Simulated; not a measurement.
# C₆H₆N₂O₂: geometry at several levels

Aim: geometry at several levels, for C₆H₆N₂O₂, with the cost of each level.

Computed with an electronic-structure code (the levels named in each step, unless a step's input says otherwise).

## (1) The structure to begin with

Bond lengths (14 of 16 bonds, heavy atoms first): N1–C2 1.357 Å, C2–C3 1.404 Å, C3–C4 1.373 Å, C4–C5 1.395 Å, C5–N6 1.425 Å, N6–O7 1.218 Å, N6–O8 1.217 Å, C5–C9 1.394 Å, C2–C10 1.403 Å, C9–C10 1.373 Å, N1–H11 1.004 Å, N1–H12 1.004 Å, C3–H13 1.080 Å, C4–H14 1.079 Å. Angles (14 of 24 angles, heavy atoms first): N1–C2–C3 120.5°, N1–C2–C10 120.5°, C3–C2–C10 119.0°, C2–C3–C4 120.5°, C3–C4–C5 119.8°, C4–C5–N6 119.8°, C4–C5–C9 120.3°, N6–C5–C9 119.9°, C5–N6–O7 117.9°, C5–N6–O8 118.0°, O7–N6–O8 124.1°, C5–C9–C10 119.8°, C2–C10–C9 120.6°, C2–N1–H11 119.7°.

Coordinates:

```xyz
16

N     3.4109    0.7571   -0.0405
C     2.0905    0.4435   -0.0221
C     1.3687    0.4695    1.1818
C     0.0258    0.1851    1.1965
C    -0.6281   -0.1333    0.0059
N    -2.0202   -0.4350    0.0226
O    -2.5567   -0.7093   -1.0363
O    -2.5997   -0.4032    1.0923
C     0.0741   -0.1593   -1.1982
C     1.4170    0.1253   -1.2112
H     3.9443    0.6138   -0.8783
H     3.9100    0.8588    0.8249
H     1.8835    0.7166    2.0981
H    -0.5401    0.2002    2.1152
H    -0.4549   -0.4069   -2.1056
H     1.9689    0.1071   -2.1389
```

## (2) A rough first relaxation, PBE-D4/def2-SVP

This run stands in another session on the same molecule. It ended at:

```xyz
16

N     3.4475    0.7756   -0.0422
C     2.1153    0.4590   -0.0235
C     1.3795    0.4783    1.1938
C     0.0189    0.1847    1.2082
C    -0.6341   -0.1348    0.0066
N    -2.0668   -0.4458    0.0225
O    -2.6051   -0.7231   -1.0539
O    -2.6487   -0.4116    1.1113
C     0.0676   -0.1631   -1.2096
C     1.4282    0.1304   -1.2248
H     3.9964    0.6099   -0.8828
H     3.9618    0.8566    0.8321
H     1.8954    0.7300    2.1335
H    -0.5649    0.1937    2.1383
H    -0.4790   -0.4198   -2.1269
H     1.9822    0.1101   -2.1762
```

## (3) Relaxation, HF/STO-3G

Contents of input.yaml:

```yaml
crystal:
  periodic: [false, false, false]
  atoms:
    - { symbol: "N", position_ang: [3.44749324, 0.775613, -0.04216728] }
    - { symbol: C, position_ang: [2.11530107, 0.45898303, -0.0234507] }
    - { symbol: C, position_ang: [1.37952417, 0.47826995, 1.19377196] }
    - { symbol: C, position_ang: [0.01888735, 0.18471535, 1.20822471] }
    - { symbol: C, position_ang: [-0.63414349, -0.13484212, 0.00659907] }
    - { symbol: "N", position_ang: [-2.06682685, -0.44582936, 0.02247202] }
    - { symbol: O, position_ang: [-2.60508035, -0.72307999, -1.05394604] }
    - { symbol: O, position_ang: [-2.64870223, -0.41161859, 1.11128242] }
    - { symbol: C, position_ang: [0.06759226, -0.16308283, -1.20964146] }
    - { symbol: C, position_ang: [1.42824042, 0.13036496, -1.22483816] }
    - { symbol: H, position_ang: [3.99637252, 0.60991263, -0.88278939] }
    - { symbol: H, position_ang: [3.96181416, 0.85661082, 0.83206737] }
    - { symbol: H, position_ang: [1.89535201, 0.73003308, 2.13345985] }
    - { symbol: H, position_ang: [-0.5648689, 0.19372751, 2.1383423] }
    - { symbol: H, position_ang: [-0.47900175, -0.41981233, -2.12686847] }
    - { symbol: H, position_ang: [1.98218638, 0.11011489, -2.17624818] }
basis:
  gaussian: { orbitals: STO-3G }
hamiltonian:
  xc: hf
relax:
  f_tol: 0.004
  max_steps: 150
```

Started as:

```
dft run input.yaml --threads 4 --pin off --max-ram 10240MiB --backend cpu --events-out ev --progress --plain --runs-dir out
```

Log (excerpt; [...] marks lines left out):

```text
Warning: RAYON_NUM_THREADS=4 ignored (pool sized by the plan → 4); use --threads N
[...]
Functional definition: HF
[...]
880 factors; integrals over basis functions are off by at most 1.3e-5 eV
[...]
mean field -13140.61144662 eV, -482.9085636370 hartree, gradient 9.3e-6 eV, S^2 0.000000; 0 other end points of the search recorded, 0 dependent functions left out
[...]
reference -13140.61144662 eV, -482.9085636370 hartree; 36, 36 occupied and 20, 20 virtual orbitals, 880 factors
relax step   1: F+E_penalty+E_count = -13140.61144662 eV  Δ(F+E_penalty+E_count) = +0.000e0 eV  max|allowed force component| = 3.738e0 eV/Å  Δτ_max = 0.0000 Å  (41 SCF iters, accepted)
[...]
relax step   3: F+E_penalty+E_count = -13140.97715870 eV  Δ(F+E_penalty+E_count) = -3.822e-2 eV  max|allowed force component| = 5.586e-1 eV/Å  Δτ_max = 0.0404 Å  (33 SCF iters, accepted)
[...]
relax step   5: F+E_penalty+E_count = -13141.00597961 eV  Δ(F+E_penalty+E_count) = -2.882e-2 eV  max|allowed force component| = 5.694e-1 eV/Å  Δτ_max = 0.0884 Å  (40 SCF iters, accepted)
[...]
relax step   7: F+E_penalty+E_count = -13141.02585059 eV  Δ(F+E_penalty+E_count) = -4.560e-3 eV  max|allowed force component| = 5.667e-2 eV/Å  Δτ_max = 0.0205 Å  (35 SCF iters, accepted)
[...]
relax step   9: F+E_penalty+E_count = -13141.02606166 eV  Δ(F+E_penalty+E_count) = -1.268e-5 eV  max|allowed force component| = 8.351e-3 eV/Å  Δτ_max = 0.0016 Å  (32 SCF iters, accepted)
[...]
Total energy: -13141.02606469 eV, -482.9238005700 hartree
Atom 0 at     3.461256     0.911509    -0.061454 Å, force    -0.000523     0.000010     0.000051 eV/Å
Atom 1 at     2.085627     0.507340    -0.031010 Å, force    -0.000156     0.000715    -0.000171 eV/Å
Atom 2 at     1.377031     0.519223     1.175247 Å, force     0.000249    -0.000528     0.000103 eV/Å
Atom 3 at     0.033430     0.201805     1.195478 Å, force    -0.000029    -0.000024     0.000119 eV/Å
Atom 4 at    -0.601422    -0.127022     0.006129 Å, force     0.000200     0.000248    -0.000007 eV/Å
Atom 5 at    -2.062097    -0.476762     0.027029 Å, force    -0.000116    -0.000090    -0.000034 eV/Å
Atom 6 at    -2.623964    -0.777921    -1.081894 Å, force     0.000090     0.000121     0.000283 eV/Å
Atom 7 at    -2.668936    -0.456514     1.152832 Å, force     0.000071     0.000042    -0.000264 eV/Å
Atom 8 at     0.081701    -0.143009    -1.201683 Å, force    -0.000015    -0.000060    -0.000191 eV/Å
Atom 9 at     1.425234     0.174871    -1.218722 Å, force     0.000280    -0.000581     0.000106 eV/Å
Atom 10 at     3.970126     0.458041    -0.829812 Å, force     0.000082    -0.000043     0.000074 eV/Å
Atom 11 at     3.936772     0.696011     0.823079 Å, force     0.000189    -0.000112    -0.000067 eV/Å
Atom 12 at     1.889552     0.778003     2.091571 Å, force    -0.000164     0.000152    -0.000057 eV/Å
Atom 13 at    -0.535129     0.202334     2.118371 Å, force    -0.000014    -0.000019    -0.000052 eV/Å
Atom 14 at    -0.450003    -0.405743    -2.109018 Å, force     0.000007     0.000015     0.000130 eV/Å
Atom 15 at     1.974962     0.167912    -2.149873 Å, force    -0.000153     0.000153    -0.000022 eV/Å
Dipole moment:     1.027725    -0.055363     0.028689 e Å
```

Run time: 7.3 s. Hardware: 4 threads of Intel Xeon 6975P-C (Granite Rapids), shared host; peak memory 0.16 GiB.

Relaxation path:

```
step  energy from step 1 (eV)  largest force component (eV/Å)
   1                   0.0000                          3.7384
   2                  -0.3275                          0.7321
   3                  -0.3657                          0.5586
   4                  -0.1395                          3.4710
   5                  -0.3945                          0.5694
   6                  -0.4098                          0.3344
   7                  -0.4144                          0.0567
   8                  -0.4146                          0.0173
   9                  -0.4146                          0.0084
  10                  -0.4146                          0.0007
```

Step 1 is the start. Step 4 was tried and not accepted.

Before: Bond lengths (14 of 16 bonds, heavy atoms first): N1–C2 1.369 Å, C2–C3 1.422 Å, C3–C4 1.392 Å, C4–C5 1.404 Å, C5–N6 1.466 Å, N6–O7 1.235 Å, N6–O8 1.235 Å, C5–C9 1.404 Å, C2–C10 1.422 Å, C9–C10 1.392 Å, N1–H11 1.018 Å, N1–H12 1.018 Å, C3–H13 1.101 Å, C4–H14 1.098 Å. Angles (14 of 24 angles, heavy atoms first): N1–C2–C3 120.8°, N1–C2–C10 120.8°, C3–C2–C10 118.4°, C2–C3–C4 120.8°, C3–C4–C5 119.6°, C4–C5–N6 119.6°, C4–C5–C9 120.9°, N6–C5–C9 119.6°, C5–N6–O7 117.6°, C5–N6–O8 117.6°, O7–N6–O8 124.7°, C5–C9–C10 119.6°, C2–C10–C9 120.8°, C2–N1–H11 119.9°.

After: Bond lengths (14 of 16 bonds, heavy atoms first): N1–C2 1.434 Å, C2–C3 1.399 Å, C3–C4 1.381 Å, C4–C5 1.388 Å, C5–N6 1.502 Å, N6–O7 1.279 Å, N6–O8 1.279 Å, C5–C9 1.388 Å, C2–C10 1.399 Å, C9–C10 1.381 Å, N1–H11 1.027 Å, N1–H12 1.027 Å, C3–H13 1.081 Å, C4–H14 1.084 Å. Angles (14 of 24 angles, heavy atoms first): N1–C2–C3 120.1°, N1–C2–C10 120.1°, C3–C2–C10 119.7°, C2–C3–C4 120.2°, C3–C4–C5 119.1°, C4–C5–N6 119.2°, C4–C5–C9 121.6°, N6–C5–C9 119.2°, C5–N6–O7 118.0°, C5–N6–O8 118.0°, O7–N6–O8 123.9°, C5–C9–C10 119.1°, C2–C10–C9 120.2°, C2–N1–H11 111.5°.

## (4) Relaxation, HF/6-31G*

Changes to input.yaml since step 3:

```diff
@@ -20,3 +20,3 @@
 basis:
-  gaussian: { orbitals: STO-3G }
+  gaussian: { orbitals: "6-31G*" }
 hamiltonian:
```

Started as:

```
dft run input.yaml --threads 4 --pin off --max-ram 10240MiB --backend cpu --events-out ev --progress --plain --runs-dir out
```

Log (excerpt; [...] marks lines left out):

```text
Warning: RAYON_NUM_THREADS=4 ignored (pool sized by the plan → 4); use --threads N
[...]
[... 1 set-up line as earlier in the session ...]
[...]
1790 factors; integrals over basis functions are off by at most 3.9e-4 eV
[...]
mean field -13311.71163423 eV, -489.1963795559 hartree, gradient 1.9e-5 eV, S^2 0.000000; 0 other end points of the search recorded, 0 dependent functions left out
[...]
reference -13311.71163423 eV, -489.1963795559 hartree; 36, 36 occupied and 126, 126 virtual orbitals, 1790 factors
relax step   1: F+E_penalty+E_count = -13311.71163423 eV  Δ(F+E_penalty+E_count) = +0.000e0 eV  max|allowed force component| = 3.038e0 eV/Å  Δτ_max = 0.0000 Å  (43 SCF iters, accepted)
[...]
relax step   6: F+E_penalty+E_count = -13312.02124191 eV  Δ(F+E_penalty+E_count) = -1.075e-4 eV  max|allowed force component| = 6.290e-2 eV/Å  Δτ_max = 0.0043 Å  (32 SCF iters, accepted)
[...]
Atom 6 at    -2.549991    -0.732780    -1.014411 Å, force     0.000314    -0.000859    -0.000557 eV/Å
Atom 7 at    -2.592172    -0.431755     1.078315 Å, force     0.000863    -0.000577     0.000489 eV/Å
Atom 8 at     0.072790    -0.151398    -1.195061 Å, force     0.000925     0.000716     0.000451 eV/Å
Atom 9 at     1.414251     0.154506    -1.211602 Å, force     0.001137    -0.000569    -0.000574 eV/Å
Atom 10 at     3.943406     0.519944    -0.834693 Å, force     0.001730     0.000594     0.003278 eV/Å
Atom 11 at     3.910296     0.756411     0.809226 Å, force     0.001846    -0.000344    -0.003246 eV/Å
Atom 12 at     1.867011     0.756189     2.089333 Å, force    -0.000667    -0.000606     0.000613 eV/Å
Atom 13 at    -0.526237     0.201701     2.109896 Å, force    -0.000811    -0.000433    -0.000451 eV/Å
Atom 14 at    -0.441432    -0.403927    -2.100359 Å, force    -0.000803    -0.000277     0.000576 eV/Å
Atom 15 at     1.952247     0.147464    -2.142450 Å, force    -0.000646    -0.000758    -0.000438 eV/Å
Dipole moment:     1.436980     0.103291     0.014077 e Å
```

It took 19 s on 4 threads of Intel Xeon 6975P-C (Granite Rapids), shared host; peak memory 0.52 GiB.

The steps of the relaxation:

```csv
step,energy from step 1 (eV),largest force component (eV/Å)
1,0.0000,3.0383
2,-0.2891,0.5676
3,-0.3026,0.1537
4,-0.3088,0.2442
5,-0.3095,0.0459
6,-0.3096,0.0629
7,-0.3097,0.0033
```

Step 1 is the start.

Before: Bond lengths (14 of 16 bonds, heavy atoms first): N1–C2 1.369 Å, C2–C3 1.422 Å, C3–C4 1.392 Å, C4–C5 1.404 Å, C5–N6 1.466 Å, N6–O7 1.235 Å, N6–O8 1.235 Å, C5–C9 1.404 Å, C2–C10 1.422 Å, C9–C10 1.392 Å, N1–H11 1.018 Å, N1–H12 1.018 Å, C3–H13 1.101 Å, C4–H14 1.098 Å. Angles (14 of 24 angles, heavy atoms first): N1–C2–C3 120.8°, N1–C2–C10 120.8°, C3–C2–C10 118.4°, C2–C3–C4 120.8°, C3–C4–C5 119.6°, C4–C5–N6 119.6°, C4–C5–C9 120.9°, N6–C5–C9 119.6°, C5–N6–O7 117.6°, C5–N6–O8 117.6°, O7–N6–O8 124.7°, C5–C9–C10 119.6°, C2–C10–C9 120.8°, C2–N1–H11 119.9°.

After: Bond lengths (14 of 16 bonds, heavy atoms first): N1–C2 1.376 Å, C2–C3 1.399 Å, C3–C4 1.376 Å, C4–C5 1.386 Å, C5–N6 1.445 Å, N6–O7 1.196 Å, N6–O8 1.196 Å, C5–C9 1.386 Å, C2–C10 1.399 Å, C9–C10 1.376 Å, N1–H11 0.996 Å, N1–H12 0.996 Å, C3–H13 1.075 Å, C4–H14 1.071 Å. Angles (14 of 24 angles, heavy atoms first): N1–C2–C3 120.5°, N1–C2–C10 120.5°, C3–C2–C10 119.0°, C2–C3–C4 120.5°, C3–C4–C5 119.5°, C4–C5–N6 119.6°, C4–C5–C9 120.9°, N6–C5–C9 119.6°, C5–N6–O7 117.9°, C5–N6–O8 117.9°, O7–N6–O8 124.2°, C5–C9–C10 119.5°, C2–C10–C9 120.5°, C2–N1–H11 116.7°.

## (5) Relaxation, LDA/def2-SVP

Changes to input.yaml since step 4:

```diff
@@ -20,5 +20,5 @@
 basis:
-  gaussian: { orbitals: "6-31G*" }
+  gaussian: { orbitals: def2-SVP }
 hamiltonian:
-  xc: hf
+  xc: lda
 relax:
```

Started as:

```
dft run input.yaml --threads 4 --pin off --max-ram 10240MiB --backend cpu --events-out ev --progress --plain --runs-dir out
```

Log (excerpt; [...] marks lines left out):

```text
Warning: RAYON_NUM_THREADS=4 ignored (pool sized by the plan → 4); use --threads N
[...]
Functional definition: SPW92
[...]
1926 factors; their error is unknown
[...]
mean field -13271.72015948 eV, -487.7267199657 hartree, gradient 3.3e-5 eV, S^2 0.000000; 0 other end points of the search recorded, 0 dependent functions left out
[...]
reference -13271.72018955 eV, -487.7267210710 hartree; 36, 36 occupied and 134, 134 virtual orbitals, 1926 factors
relax step   1: F+E_penalty+E_count = -13271.72015948 eV  Δ(F+E_penalty+E_count) = +0.000e0 eV  max|allowed force component| = 8.525e-1 eV/Å  Δτ_max = 0.0000 Å  (37 SCF iters, accepted)
[...]
relax step   7: F+E_penalty+E_count = -13271.77144466 eV  Δ(F+E_penalty+E_count) = -1.116e-5 eV  max|allowed force component| = 9.089e-3 eV/Å  Δτ_max = 0.0043 Å  (36 SCF iters, accepted)
[...]
Atom 6 at    -2.569900    -0.692998    -1.047572 Å, force     0.000069     0.000099    -0.000199 eV/Å
Atom 7 at    -2.613042    -0.384321     1.098194 Å, force    -0.000034     0.000102    -0.000030 eV/Å
Atom 8 at     0.071285    -0.168645    -1.201033 Å, force     0.000068    -0.000006     0.000117 eV/Å
Atom 9 at     1.424752     0.109506    -1.214286 Å, force    -0.000328    -0.000152    -0.000006 eV/Å
Atom 10 at     3.962658     0.679987    -0.902619 Å, force    -0.000011     0.000080    -0.000061 eV/Å
Atom 11 at     3.927729     0.929216     0.830046 Å, force     0.000004     0.000088    -0.000032 eV/Å
Atom 12 at     1.898849     0.702698     2.130423 Å, force     0.000023    -0.000029     0.000012 eV/Å
Atom 13 at    -0.579665     0.188881     2.124852 Å, force     0.000147     0.000058     0.000001 eV/Å
Atom 14 at    -0.494248    -0.420741    -2.113261 Å, force    -0.000032     0.000040     0.000131 eV/Å
Atom 15 at     1.985401     0.084751    -2.165519 Å, force    -0.000021    -0.000041    -0.000023 eV/Å
Dipole moment:     1.567472     0.321911    -0.014758 e Å
```

Wall time 11 s (4 threads of Intel Xeon 6975P-C (Granite Rapids), shared host); peak memory 0.26 GiB.

Step by step:

| step | E - E(step 1) (eV) | largest force component (eV/Å) |
| --- | --- | --- |
| 1 | 0.0000 | 0.8525 |
| 2 | -0.0439 | 0.2099 |
| 3 | -0.0485 | 0.0689 |
| 4 | -0.0511 | 0.0394 |
| 5 | -0.0512 | 0.0153 |
| 6 | -0.0513 | 0.0126 |
| 7 | -0.0513 | 0.0091 |
| 8 | -0.0513 | 0.0005 |

Step 1 is the start.

Before: Bond lengths (14 of 16 bonds, heavy atoms first): N1–C2 1.369 Å, C2–C3 1.422 Å, C3–C4 1.392 Å, C4–C5 1.404 Å, C5–N6 1.466 Å, N6–O7 1.235 Å, N6–O8 1.235 Å, C5–C9 1.404 Å, C2–C10 1.422 Å, C9–C10 1.392 Å, N1–H11 1.018 Å, N1–H12 1.018 Å, C3–H13 1.101 Å, C4–H14 1.098 Å. Angles (14 of 24 angles, heavy atoms first): N1–C2–C3 120.8°, N1–C2–C10 120.8°, C3–C2–C10 118.4°, C2–C3–C4 120.8°, C3–C4–C5 119.6°, C4–C5–N6 119.6°, C4–C5–C9 120.9°, N6–C5–C9 119.6°, C5–N6–O7 117.6°, C5–N6–O8 117.6°, O7–N6–O8 124.7°, C5–C9–C10 119.6°, C2–C10–C9 120.8°, C2–N1–H11 119.9°.

After: Bond lengths (14 of 16 bonds, heavy atoms first): N1–C2 1.353 Å, C2–C3 1.413 Å, C3–C4 1.382 Å, C4–C5 1.393 Å, C5–N6 1.444 Å, N6–O7 1.223 Å, N6–O8 1.223 Å, C5–C9 1.393 Å, C2–C10 1.413 Å, C9–C10 1.382 Å, N1–H11 1.020 Å, N1–H12 1.020 Å, C3–H13 1.104 Å, C4–H14 1.103 Å. Angles (14 of 24 angles, heavy atoms first): N1–C2–C3 120.8°, N1–C2–C10 120.8°, C3–C2–C10 118.5°, C2–C3–C4 120.7°, C3–C4–C5 119.4°, C4–C5–N6 119.4°, C4–C5–C9 121.2°, N6–C5–C9 119.4°, C5–N6–O7 117.6°, C5–N6–O8 117.6°, O7–N6–O8 124.9°, C5–C9–C10 119.4°, C2–C10–C9 120.7°, C2–N1–H11 120.8°.

## (6) Relaxation, PBE-D4/def2-SVP

Changes to input.yaml since step 5:

```diff
@@ -22,3 +22,4 @@
 hamiltonian:
-  xc: lda
+  xc: pbe
+  dispersion: d4
 relax:
```

Started as:

```
dft run input.yaml --threads 4 --pin off --max-ram 10240MiB --backend cpu --events-out ev --progress --plain --runs-dir out
```

Log (excerpt; [...] marks lines left out):

```text
Warning: RAYON_NUM_THREADS=4 ignored (pool sized by the plan → 4); use --threads N
[...]
Functional definition: PBE
[...]
1926 factors; their error is unknown
[...]
mean field -13366.57365786 eV, -491.2125217373 hartree, gradient 6.4e-5 eV, S^2 0.000000; 0 other end points of the search recorded, 0 dependent functions left out
[...]
reference -13366.57368999 eV, -491.2125229180 hartree; 36, 36 occupied and 134, 134 virtual orbitals, 1926 factors
relax step   1: F+E_penalty+E_count = -13367.03300970 eV  Δ(F+E_penalty+E_count) = +0.000e0 eV  max|allowed force component| = 5.507e-3 eV/Å  Δτ_max = 0.0000 Å  (34 SCF iters, accepted)
[...]
relax step   2: F+E_penalty+E_count = -13367.03301153 eV  Δ(F+E_penalty+E_count) = -1.832e-6 eV  max|allowed force component| = 3.344e-3 eV/Å  Δτ_max = 0.0008 Å  (37 SCF iters, accepted)
1926 factors; their error is unknown
[...]
Atom 6 at    -2.604952    -0.723363    -1.053901 Å, force     0.000313     0.000197     0.000159 eV/Å
Atom 7 at    -2.648568    -0.411900     1.111329 Å, force     0.000310     0.000149    -0.000160 eV/Å
Atom 8 at     0.067582    -0.163026    -1.209686 Å, force    -0.000682     0.000019    -0.000043 eV/Å
Atom 9 at     1.428216     0.130515    -1.224913 Å, force     0.000477     0.000109    -0.000935 eV/Å
Atom 10 at     3.996329     0.609364    -0.882708 Å, force    -0.000766    -0.000604    -0.000190 eV/Å
Atom 11 at     3.961777     0.856051     0.832149 Å, force    -0.000749    -0.000532     0.000292 eV/Å
Atom 12 at     1.895294     0.730787     2.133341 Å, force     0.000403    -0.000202    -0.000467 eV/Å
Atom 13 at    -0.564939     0.193917     2.138323 Å, force    -0.000156     0.000069    -0.000143 eV/Å
Atom 14 at    -0.479057    -0.419625    -2.126918 Å, force    -0.000039     0.000126     0.000082 eV/Å
Atom 15 at     1.982112     0.110861    -2.176359 Å, force     0.000340    -0.000092     0.000353 eV/Å
Dipole moment:     1.535714     0.241515    -0.003804 e Å
```

Wall time 5.1 s (4 threads of Intel Xeon 6975P-C (Granite Rapids), shared host); peak memory 0.26 GiB.

The steps of the relaxation:

```csv
step,E - E(step 1) (eV),largest force component (eV/Å)
1,0.0000,0.0055
2,0.0000,0.0033
```

Step 1 is the start.

Before: Bond lengths (14 of 16 bonds, heavy atoms first): N1–C2 1.369 Å, C2–C3 1.422 Å, C3–C4 1.392 Å, C4–C5 1.404 Å, C5–N6 1.466 Å, N6–O7 1.235 Å, N6–O8 1.235 Å, C5–C9 1.404 Å, C2–C10 1.422 Å, C9–C10 1.392 Å, N1–H11 1.018 Å, N1–H12 1.018 Å, C3–H13 1.101 Å, C4–H14 1.098 Å. Angles (14 of 24 angles, heavy atoms first): N1–C2–C3 120.8°, N1–C2–C10 120.8°, C3–C2–C10 118.4°, C2–C3–C4 120.8°, C3–C4–C5 119.6°, C4–C5–N6 119.6°, C4–C5–C9 120.9°, N6–C5–C9 119.6°, C5–N6–O7 117.6°, C5–N6–O8 117.6°, O7–N6–O8 124.7°, C5–C9–C10 119.6°, C2–C10–C9 120.8°, C2–N1–H11 119.9°.

After: Bond lengths (14 of 16 bonds, heavy atoms first): N1–C2 1.369 Å, C2–C3 1.422 Å, C3–C4 1.392 Å, C4–C5 1.404 Å, C5–N6 1.466 Å, N6–O7 1.235 Å, N6–O8 1.235 Å, C5–C9 1.404 Å, C2–C10 1.422 Å, C9–C10 1.392 Å, N1–H11 1.018 Å, N1–H12 1.018 Å, C3–H13 1.101 Å, C4–H14 1.098 Å. Angles (14 of 24 angles, heavy atoms first): N1–C2–C3 120.8°, N1–C2–C10 120.8°, C3–C2–C10 118.4°, C2–C3–C4 120.8°, C3–C4–C5 119.6°, C4–C5–N6 119.6°, C4–C5–C9 120.9°, N6–C5–C9 119.6°, C5–N6–O7 117.6°, C5–N6–O8 117.6°, O7–N6–O8 124.7°, C5–C9–C10 119.6°, C2–C10–C9 120.8°, C2–N1–H11 119.9°.

## (7) Geometries side by side

```csv
level,N1–C2 (Å),C2–C3 (Å),C2–C10 (Å),rotational constants (MHz),dipole (D),CPU time
HF/STO-3G,1.4341,1.3990,1.3990,"3848.8, 803.42, 665.29",4.95,24 s
HF/6-31G*,1.3762,1.3988,1.3988,"4030.2, 836.06, 692.73",6.92,69 s
LDA/def2-SVP,1.3526,1.4132,1.4132,"3928.4, 832.04, 686.62",7.69,38 s
PBE-D4/def2-SVP,1.3695,1.4225,1.4225,"3875, 813.97, 672.75",7.47,18 s
```

Constants are for the commonest isotopes at the equilibrium geometry; times are CPU times of the relaxations.

## (8) Summary of results

```
                 quantity    value
 N1–C2 at PBE-D4/def2-SVP  1.369 Å
 C2–C3 at PBE-D4/def2-SVP  1.422 Å
C2–C10 at PBE-D4/def2-SVP  1.422 Å
```

In words: The N–C distance spreads over 0.081 Å, from LDA/def2-SVP (shortest) to HF/STO-3G.
